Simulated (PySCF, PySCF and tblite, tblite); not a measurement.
# C₉H₁₃N: conformers and averaged spectra

Aim: find the conformers of C₉H₁₃N (`N#C[C@@]12CCCC[C@@H]1CC2`), weigh them, and average their properties.

Programs: PySCF 2.14.0 with density-fitted response routines of our own, and tblite 0.8.0. All values are computed, except where a source is named. Atoms count from 0 throughout.

## 1. The molecule as given

23 atoms, charge 0, multiplicity 1; geometry from: MMFF94s geometry.

Bonds of the start (Å): C1–C2 1.45, C2–C3 1.52, C2–C7 1.58, C2–C9 1.58, C3–C4 1.52, C3–H10 1.10, C3–H11 1.11, C4–C5 1.53, C4–H12 1.09, C4–H13 1.09, C5–C6 1.52, C5–H14 1.10, C5–H15 1.11, C6–C7 1.52, C6–H16 1.09, C6–H17 1.09, C7–C8 1.55, C7–H18 1.10, C8–C9 1.55, C8–H19 1.09, C8–H20 1.10, C9–H21 1.10, C9–H22 1.10, N0–C1 1.16.

## 2. GFN2-xTB relaxation, conformer 1

Job settings and geometry (Å):

```
{"job": {"xc": "GFN2-xTB", "basis": "xTB", "kind": "relax"}, "charge": 0, "multiplicity": 1}
N     -1.129000    -3.036100    -1.205300
C     -0.993400    -1.995900    -0.706800
C     -0.790900    -0.709600    -0.059100
C     -0.004600    -0.811800     1.239000
C      1.494400    -0.725200     0.983600
C      1.830200     0.598400     0.286700
C      1.186000     0.703400    -1.090300
C     -0.304400     0.422700    -1.041200
C     -1.267700     1.382800    -0.307800
C     -2.109800     0.141000     0.085000
H     -0.282300    -0.017200     1.940900
H     -0.237400    -1.759700     1.771500
H      1.821500    -1.562100     0.364000
H      2.043400    -0.790100     1.922800
H      2.919200     0.693700     0.182700
H      1.510400     1.436800     0.932800
H      1.666900    -0.023000    -1.750600
H      1.369800     1.685700    -1.515800
H     -0.659100     0.264300    -2.074000
H     -1.780700     2.115200    -0.937500
H     -0.840300     1.921700     0.549600
H     -2.891800    -0.092700    -0.647300
H     -2.555200     0.184700     1.087300
```

Launch:

```bash
> OMP_NUM_THREADS=1 python ens_run.py task.json out
```

One launch serves the whole session.

The log of the run:

```text
step      E/eV     max force
  0    -783.43747    2.093
  1    -783.43175    5.503
  2    -783.52322    0.746
  3    -783.54209    0.430
  4    -783.55502    0.245
  5    -783.56629    0.339
  6    -783.57047    0.185
  7    -783.57368    0.118
  8    -783.57531    0.092
  9    -783.57653    0.079
 10    -783.57739    0.077
 11    -783.57815    0.068
 12    -783.57881    0.065
 13    -783.57952    0.081
 14    -783.58038    0.095
 15    -783.58141    0.091
 16    -783.58252    0.090
 17    -783.58360    0.090
 18    -783.58464    0.102
 19    -783.58570    0.098
 20    -783.58676    0.082
 21    -783.58775    0.079
 22    -783.58861    0.052
 23    -783.58936    0.060
 24    -783.59006    0.063
 25    -783.59071    0.058
 26    -783.59130    0.045
 27    -783.59182    0.046
 28    -783.59226    0.045
 29    -783.59264    0.040
 30    -783.59264    0.040
 31    -783.59282    0.060
 32    -783.59286    0.233
 33    -783.59320    0.036
 34    -783.59328    0.032
 35    -783.59355    0.022
 36    -783.59368    0.030
 37    -783.59381    0.031
 38    -783.59393    0.025
 39    -783.59405    0.019
 40    -783.59415    0.022
 41    -783.59425    0.020
 42    -783.59433    0.016
 43    -783.59442    0.020
 44    -783.59450    0.019
 45    -783.59456    0.017
 46    -783.59461    0.015
 47    -783.59466    0.014
 48    -783.59470    0.017
 49    -783.59475    0.016
 50    -783.59480    0.014
 51    -783.59484    0.014
 52    -783.59489    0.015
 53    -783.59494    0.017
 54    -783.59499    0.018
 55    -783.59503    0.016
 56    -783.59507    0.013
 57    -783.59510    0.015
 58    -783.59514    0.014
 59    -783.59517    0.010
 60    -783.59519    0.012
 61    -783.59521    0.009
 62    -783.59522    0.010
 63    -783.59524    0.011
 64    -783.59526    0.009
 65    -783.59529    0.009
 66    -783.59531    0.011
 67    -783.59532    0.010
 68    -783.59533    0.007
 69    -783.59534    0.007
 70    -783.59536    0.009
 71    -783.59537    0.010
 72    -783.59538    0.008
 73    -783.59539    0.005
 74    -783.59539    0.006
 75    -783.59540    0.006
 76    -783.59541    0.006
 77    -783.59541    0.006
 78    -783.59542    0.005
 79    -783.59542    0.005
 80    -783.59543    0.005
 81    -783.59543    0.005
 82    -783.59544    0.005
 83    -783.59544    0.005
 84    -783.59545    0.004
 85    -783.59545    0.004
 86    -783.59545    0.003
```

Run time: 0.76 s. Hardware: 1 thread of Arm Neoverse V1, shared host.

The energy fell by 0.158 eV, and the atoms moved 0.10 Å (root mean square).

**GFN2-xTB relaxation, conformer 2**

Job settings and geometry (Å):

```
{"job": {"xc": "GFN2-xTB", "basis": "xTB", "kind": "relax"}, "charge": 0, "multiplicity": 1}
N     -2.359900    -2.238700    -1.572300
C     -1.629500    -1.594200    -0.958700
C     -0.676800    -0.797100    -0.159700
C      0.685700    -1.468700    -0.170900
C      1.818200    -0.549200     0.272600
C      1.807500     0.744800    -0.549400
C      0.563400     1.557200    -0.235700
C     -0.687100     0.741500    -0.541400
C     -1.813600     0.916500     0.511800
C     -1.289900    -0.352400     1.217600
H      0.668800    -2.359900     0.488500
H      0.918900    -1.841800    -1.171000
H      2.771400    -1.060800     0.132000
H      1.745400    -0.318800     1.331600
H      1.856700     0.526400    -1.616300
H      2.697600     1.339100    -0.286500
H      0.558400     2.486900    -0.809100
H      0.589600     1.840700     0.825300
H     -1.016300     0.935800    -1.570900
H     -2.824700     0.809000     0.107500
H     -1.795900     1.842000     1.112000
H     -2.055100    -0.996700     1.647800
H     -0.537700    -0.134600     2.005400
```

The log of the run:

```text
step      E/eV     max force
  0    -783.38196    1.333
  1    -783.44869    1.456
  2    -783.46272    2.746
  3    -783.51394    0.575
  4    -783.53107    0.638
  5    -783.54347    0.232
  6    -783.54783    0.139
  7    -783.55180    0.138
  8    -783.55382    0.125
  9    -783.55563    0.095
 10    -783.55686    0.088
 11    -783.55777    0.069
 12    -783.55848    0.067
 13    -783.55917    0.072
 14    -783.55974    0.054
 15    -783.56014    0.045
 16    -783.56047    0.044
 17    -783.56083    0.050
 18    -783.56127    0.051
 19    -783.56175    0.053
 20    -783.56217    0.048
 21    -783.56252    0.035
 22    -783.56252    0.035
 23    -783.56268    0.030
 24    -783.56304    0.087
 25    -783.56299    0.229
 26    -783.56326    0.031
 27    -783.56341    0.042
 28    -783.56362    0.083
 29    -783.56375    0.061
 30    -783.56392    0.031
 31    -783.56409    0.052
 32    -783.56429    0.073
 33    -783.56447    0.057
 34    -783.56468    0.042
 35    -783.56495    0.059
 36    -783.56526    0.093
 37    -783.56555    0.078
 38    -783.56580    0.030
 39    -783.56607    0.046
 40    -783.56642    0.094
 41    -783.56681    0.110
 42    -783.56715    0.075
 43    -783.56744    0.050
 44    -783.56772    0.085
 45    -783.56796    0.078
 46    -783.56810    0.042
 47    -783.56817    0.018
 48    -783.56822    0.035
 49    -783.56827    0.044
 50    -783.56832    0.033
 51    -783.56836    0.012
 52    -783.56839    0.024
 53    -783.56841    0.028
 54    -783.56843    0.019
 55    -783.56844    0.010
 56    -783.56845    0.011
 57    -783.56846    0.018
 58    -783.56847    0.019
 59    -783.56848    0.011
 60    -783.56849    0.006
 61    -783.56849    0.013
 62    -783.56850    0.015
 63    -783.56851    0.009
 64    -783.56851    0.004
```

Wall time 0.56 s (1 thread of Arm Neoverse V1, shared host).

The energy fell by 0.187 eV, and the atoms moved 0.09 Å (root mean square).

## 3. GFN2-xTB relaxation, conformer 3

Job settings and geometry (Å):

```
{"job": {"xc": "GFN2-xTB", "basis": "xTB", "kind": "relax"}, "charge": 0, "multiplicity": 1}
N      0.099000    -1.969000     2.641000
C      0.259500    -1.443000     1.608700
C      0.490400    -0.799200     0.338300
C     -0.637000    -1.105300    -0.673700
C     -1.936000    -0.395600    -0.265800
C     -1.729700     1.015700     0.298500
C     -0.385800     1.627100    -0.113400
C      0.752400     0.748500     0.422800
C      1.949900     0.544500    -0.540800
C      1.931600    -0.952000    -0.193200
H     -0.351700    -0.785800    -1.674400
H     -0.814200    -2.196400    -0.739600
H     -2.489900    -0.990900     0.473800
H     -2.576900    -0.338600    -1.160400
H     -1.776800     0.972800     1.398400
H     -2.551000     1.667500    -0.003400
H     -0.288800     2.641900     0.295500
H     -0.353500     1.703800    -1.202300
H      1.064700     1.070800     1.426000
H      2.862100     1.086000    -0.259500
H      1.727000     0.753600    -1.593700
H      2.679000    -1.213500     0.565200
H      2.071000    -1.616200    -1.038000
```

The log of the run:

```text
step      E/eV     max force
  0    -783.39437    2.982
  1    -783.23065    9.491
  2    -783.47306    0.600
  3    -783.48604    0.314
  4    -783.50820    0.397
  5    -783.51185    0.220
  6    -783.51758    0.166
  7    -783.51969    0.188
  8    -783.52188    0.093
  9    -783.52315    0.085
 10    -783.52455    0.128
 11    -783.52595    0.112
 12    -783.52772    0.103
 13    -783.52979    0.112
 14    -783.53201    0.114
 15    -783.53403    0.114
 16    -783.53572    0.102
 17    -783.53711    0.098
 18    -783.53833    0.082
 19    -783.53945    0.079
 20    -783.54048    0.075
 21    -783.54138    0.075
 22    -783.54209    0.066
 23    -783.54269    0.067
 24    -783.54333    0.052
 25    -783.54403    0.064
 26    -783.54469    0.052
 27    -783.54517    0.052
 28    -783.54550    0.040
 29    -783.54579    0.046
 30    -783.54610    0.060
 31    -783.54642    0.053
 32    -783.54670    0.037
 33    -783.54670    0.037
 34    -783.54682    0.063
 35    -783.54690    0.142
 36    -783.54708    0.024
 37    -783.54713    0.033
 38    -783.54729    0.042
 39    -783.54735    0.022
 40    -783.54742    0.019
 41    -783.54748    0.030
 42    -783.54755    0.030
 43    -783.54760    0.018
 44    -783.54764    0.014
 45    -783.54769    0.023
 46    -783.54774    0.026
 47    -783.54780    0.021
 48    -783.54786    0.020
 49    -783.54792    0.018
 50    -783.54798    0.020
 51    -783.54803    0.019
 52    -783.54810    0.021
 53    -783.54816    0.021
 54    -783.54821    0.020
 55    -783.54825    0.014
 56    -783.54829    0.014
 57    -783.54834    0.021
 58    -783.54838    0.026
 59    -783.54843    0.022
 60    -783.54848    0.017
 61    -783.54855    0.026
 62    -783.54864    0.037
 63    -783.54872    0.036
 64    -783.54879    0.020
 65    -783.54885    0.017
 66    -783.54890    0.020
 67    -783.54895    0.021
 68    -783.54898    0.012
 69    -783.54900    0.009
 70    -783.54901    0.010
 71    -783.54903    0.011
 72    -783.54904    0.009
 73    -783.54906    0.009
 74    -783.54907    0.010
 75    -783.54909    0.014
 76    -783.54912    0.014
 77    -783.54914    0.013
 78    -783.54916    0.012
 79    -783.54918    0.016
 80    -783.54920    0.016
 81    -783.54923    0.012
 82    -783.54925    0.013
 83    -783.54927    0.014
 84    -783.54929    0.012
 85    -783.54931    0.009
 86    -783.54932    0.010
 87    -783.54934    0.011
 88    -783.54936    0.011
 89    -783.54937    0.008
 90    -783.54937    0.007
 91    -783.54938    0.007
 92    -783.54939    0.009
 93    -783.54940    0.008
 94    -783.54940    0.006
 95    -783.54941    0.010
 96    -783.54942    0.009
 97    -783.54943    0.007
 98    -783.54943    0.010
 99    -783.54944    0.021
100    -783.54944    0.016
101    -783.54945    0.023
102    -783.54946    0.015
103    -783.54947    0.005
104    -783.54947    0.011
105    -783.54948    0.017
106    -783.54948    0.014
107    -783.54949    0.005
108    -783.54949    0.006
109    -783.54949    0.011
110    -783.54949    0.010
111    -783.54950    0.004
112    -783.54950    0.003
```

Run time: 0.94 s. Hardware: 1 thread of Arm Neoverse V1, shared host.

The energy fell by 0.155 eV, and the atoms moved 0.12 Å (root mean square).

**GFN2-xTB relaxation, conformer 4**

Job settings and geometry (Å):

```
{"job": {"xc": "GFN2-xTB", "basis": "xTB", "kind": "relax"}, "charge": 0, "multiplicity": 1}
N     -1.169000    -2.603300    -1.807700
C     -0.915800    -1.810000    -1.005600
C     -0.566600    -0.830000     0.025300
C      0.744500    -1.153500     0.723400
C      1.918200    -0.584100    -0.053300
C      1.826600     0.940700    -0.250400
C      0.466200     1.536200     0.100600
C     -0.625300     0.656800    -0.481800
C     -2.035200     0.776100     0.135100
C     -1.758800    -0.475600     0.983900
H      0.763900    -0.740200     1.742800
H      0.862600    -2.247600     0.855900
H      1.953500    -1.055100    -1.039600
H      2.867100    -0.835100     0.434400
H      2.072100     1.186100    -1.289200
H      2.595700     1.434100     0.375100
H      0.388300     2.558300    -0.279800
H      0.366600     1.595900     1.195000
H     -0.644300     0.758800    -1.574100
H     -2.843900     0.639900    -0.586200
H     -2.240800     1.699600     0.705600
H     -2.579500    -1.191500     1.028000
H     -1.450800    -0.229400     2.020600
```

The log of the run:

```text
step      E/eV     max force
  0    -783.36965    1.598
  1    -783.40565    3.438
  2    -783.43386    1.660
  3    -783.47029    0.822
  4    -783.48805    0.396
  5    -783.50004    0.338
  6    -783.50435    0.137
  7    -783.50763    0.120
  8    -783.51009    0.146
  9    -783.51240    0.126
 10    -783.51426    0.117
 11    -783.51575    0.105
 12    -783.51695    0.084
 13    -783.51816    0.094
 14    -783.51949    0.100
 15    -783.52072    0.077
 16    -783.52162    0.066
 17    -783.52232    0.061
 18    -783.52302    0.055
 19    -783.52382    0.072
 20    -783.52460    0.056
 21    -783.52522    0.047
 22    -783.52571    0.052
 23    -783.52623    0.060
 24    -783.52684    0.069
 25    -783.52752    0.055
 26    -783.52815    0.055
 27    -783.52863    0.047
 28    -783.52899    0.038
 29    -783.52899    0.038
 30    -783.52915    0.056
 31    -783.52930    0.225
 32    -783.52969    0.053
 33    -783.52985    0.057
 34    -783.53029    0.051
 35    -783.53048    0.033
 36    -783.53068    0.030
 37    -783.53088    0.048
 38    -783.53112    0.045
 39    -783.53131    0.032
 40    -783.53146    0.024
 41    -783.53159    0.026
 42    -783.53171    0.029
 43    -783.53185    0.033
 44    -783.53200    0.031
 45    -783.53213    0.027
 46    -783.53224    0.028
 47    -783.53236    0.024
 48    -783.53250    0.031
 49    -783.53265    0.027
 50    -783.53278    0.027
 51    -783.53290    0.023
 52    -783.53302    0.024
 53    -783.53315    0.036
 54    -783.53328    0.042
 55    -783.53341    0.034
 56    -783.53352    0.025
 57    -783.53364    0.026
 58    -783.53374    0.021
 59    -783.53381    0.019
 60    -783.53386    0.013
 61    -783.53390    0.013
 62    -783.53392    0.015
 63    -783.53395    0.012
 64    -783.53397    0.008
 65    -783.53398    0.006
 66    -783.53398    0.005
 67    -783.53399    0.007
 68    -783.53400    0.007
 69    -783.53400    0.006
 70    -783.53401    0.006
 71    -783.53402    0.007
 72    -783.53403    0.009
 73    -783.53405    0.009
 74    -783.53406    0.009
 75    -783.53408    0.008
 76    -783.53410    0.009
 77    -783.53412    0.011
 78    -783.53414    0.009
 79    -783.53415    0.008
 80    -783.53416    0.007
 81    -783.53417    0.007
 82    -783.53418    0.007
 83    -783.53419    0.006
 84    -783.53420    0.007
 85    -783.53421    0.007
 86    -783.53422    0.009
 87    -783.53424    0.013
 88    -783.53427    0.013
 89    -783.53429    0.011
 90    -783.53432    0.013
 91    -783.53434    0.012
 92    -783.53437    0.013
 93    -783.53440    0.014
 94    -783.53443    0.013
 95    -783.53446    0.011
 96    -783.53448    0.012
 97    -783.53450    0.011
 98    -783.53451    0.047
 99    -783.53453    0.023
100    -783.53454    0.014
101    -783.53456    0.007
102    -783.53457    0.011
103    -783.53459    0.013
104    -783.53460    0.009
105    -783.53462    0.007
106    -783.53463    0.007
107    -783.53465    0.007
108    -783.53466    0.007
109    -783.53467    0.007
110    -783.53468    0.007
111    -783.53470    0.007
112    -783.53471    0.008
113    -783.53472    0.006
114    -783.53473    0.005
115    -783.53473    0.006
116    -783.53474    0.005
117    -783.53474    0.004
```

It took 0.98 s on 1 thread of Arm Neoverse V1, shared host.

The energy fell by 0.165 eV, and the atoms moved 0.12 Å (root mean square).

## 4. GFN2-xTB relaxation, conformer 5

Job settings and geometry (Å):

```
{"job": {"xc": "GFN2-xTB", "basis": "xTB", "kind": "relax"}, "charge": 0, "multiplicity": 1}
N     -1.707400     3.189900     0.716600
C     -1.185200     2.223000     0.375200
C     -0.497800     0.988900    -0.029800
C      0.991700     1.255300    -0.232100
C      1.777500    -0.008900    -0.603700
C      1.317700    -1.303600     0.062000
C      0.411100    -1.077000     1.258800
C     -0.797700    -0.223900     0.896400
C     -1.783600    -0.772900    -0.169000
C     -1.256100     0.250300    -1.181000
H      1.156000     2.015600    -0.989900
H      1.413100     1.639700     0.711700
H      2.833300     0.168000    -0.376000
H      1.738000    -0.148200    -1.701100
H      2.198200    -1.873300     0.374700
H      0.801300    -1.922000    -0.664500
H      0.976500    -0.579800     2.064000
H      0.079400    -2.050800     1.663700
H     -1.331600     0.034500     1.827900
H     -2.835300    -0.605300     0.098200
H     -1.667000    -1.812100    -0.449400
H     -2.032200     0.824800    -1.701600
H     -0.604700    -0.185100    -1.941100
```

The log of the run:

```text
step      E/eV     max force
  0    -783.40581    0.971
  1    -783.44366    1.295
  2    -783.43887    2.122
  3    -783.46755    0.385
  4    -783.47838    0.498
  5    -783.48890    0.456
  6    -783.49247    0.157
  7    -783.49505    0.130
  8    -783.49687    0.216
  9    -783.49814    0.146
 10    -783.49900    0.071
 11    -783.49971    0.069
 12    -783.50039    0.105
 13    -783.50111    0.080
 14    -783.50184    0.067
 15    -783.50252    0.053
 16    -783.50317    0.072
 17    -783.50388    0.073
 18    -783.50472    0.074
 19    -783.50553    0.065
 20    -783.50616    0.053
 21    -783.50665    0.047
 22    -783.50716    0.051
 23    -783.50770    0.056
 24    -783.50814    0.062
 25    -783.50841    0.037
 26    -783.50841    0.037
 27    -783.50851    0.070
 28    -783.50877    0.029
 29    -783.50882    0.019
 30    -783.50891    0.034
 31    -783.50898    0.035
 32    -783.50905    0.021
 33    -783.50911    0.019
 34    -783.50917    0.021
 35    -783.50923    0.021
 36    -783.50928    0.016
 37    -783.50933    0.016
 38    -783.50937    0.014
 39    -783.50941    0.014
 40    -783.50944    0.011
 41    -783.50947    0.012
 42    -783.50949    0.014
 43    -783.50952    0.014
 44    -783.50953    0.012
 45    -783.50955    0.009
 46    -783.50957    0.011
 47    -783.50959    0.014
 48    -783.50960    0.011
 49    -783.50962    0.010
 50    -783.50963    0.014
 51    -783.50966    0.013
 52    -783.50968    0.010
 53    -783.50970    0.009
 54    -783.50971    0.010
 55    -783.50972    0.011
 56    -783.50973    0.009
 57    -783.50975    0.009
 58    -783.50976    0.008
 59    -783.50977    0.005
 60    -783.50977    0.004
```

Run time: 0.51 s. Hardware: 1 thread of Arm Neoverse V1, shared host.

The energy fell by 0.104 eV, and the atoms moved 0.07 Å (root mean square).

(Part 1 of 3 ends here.)
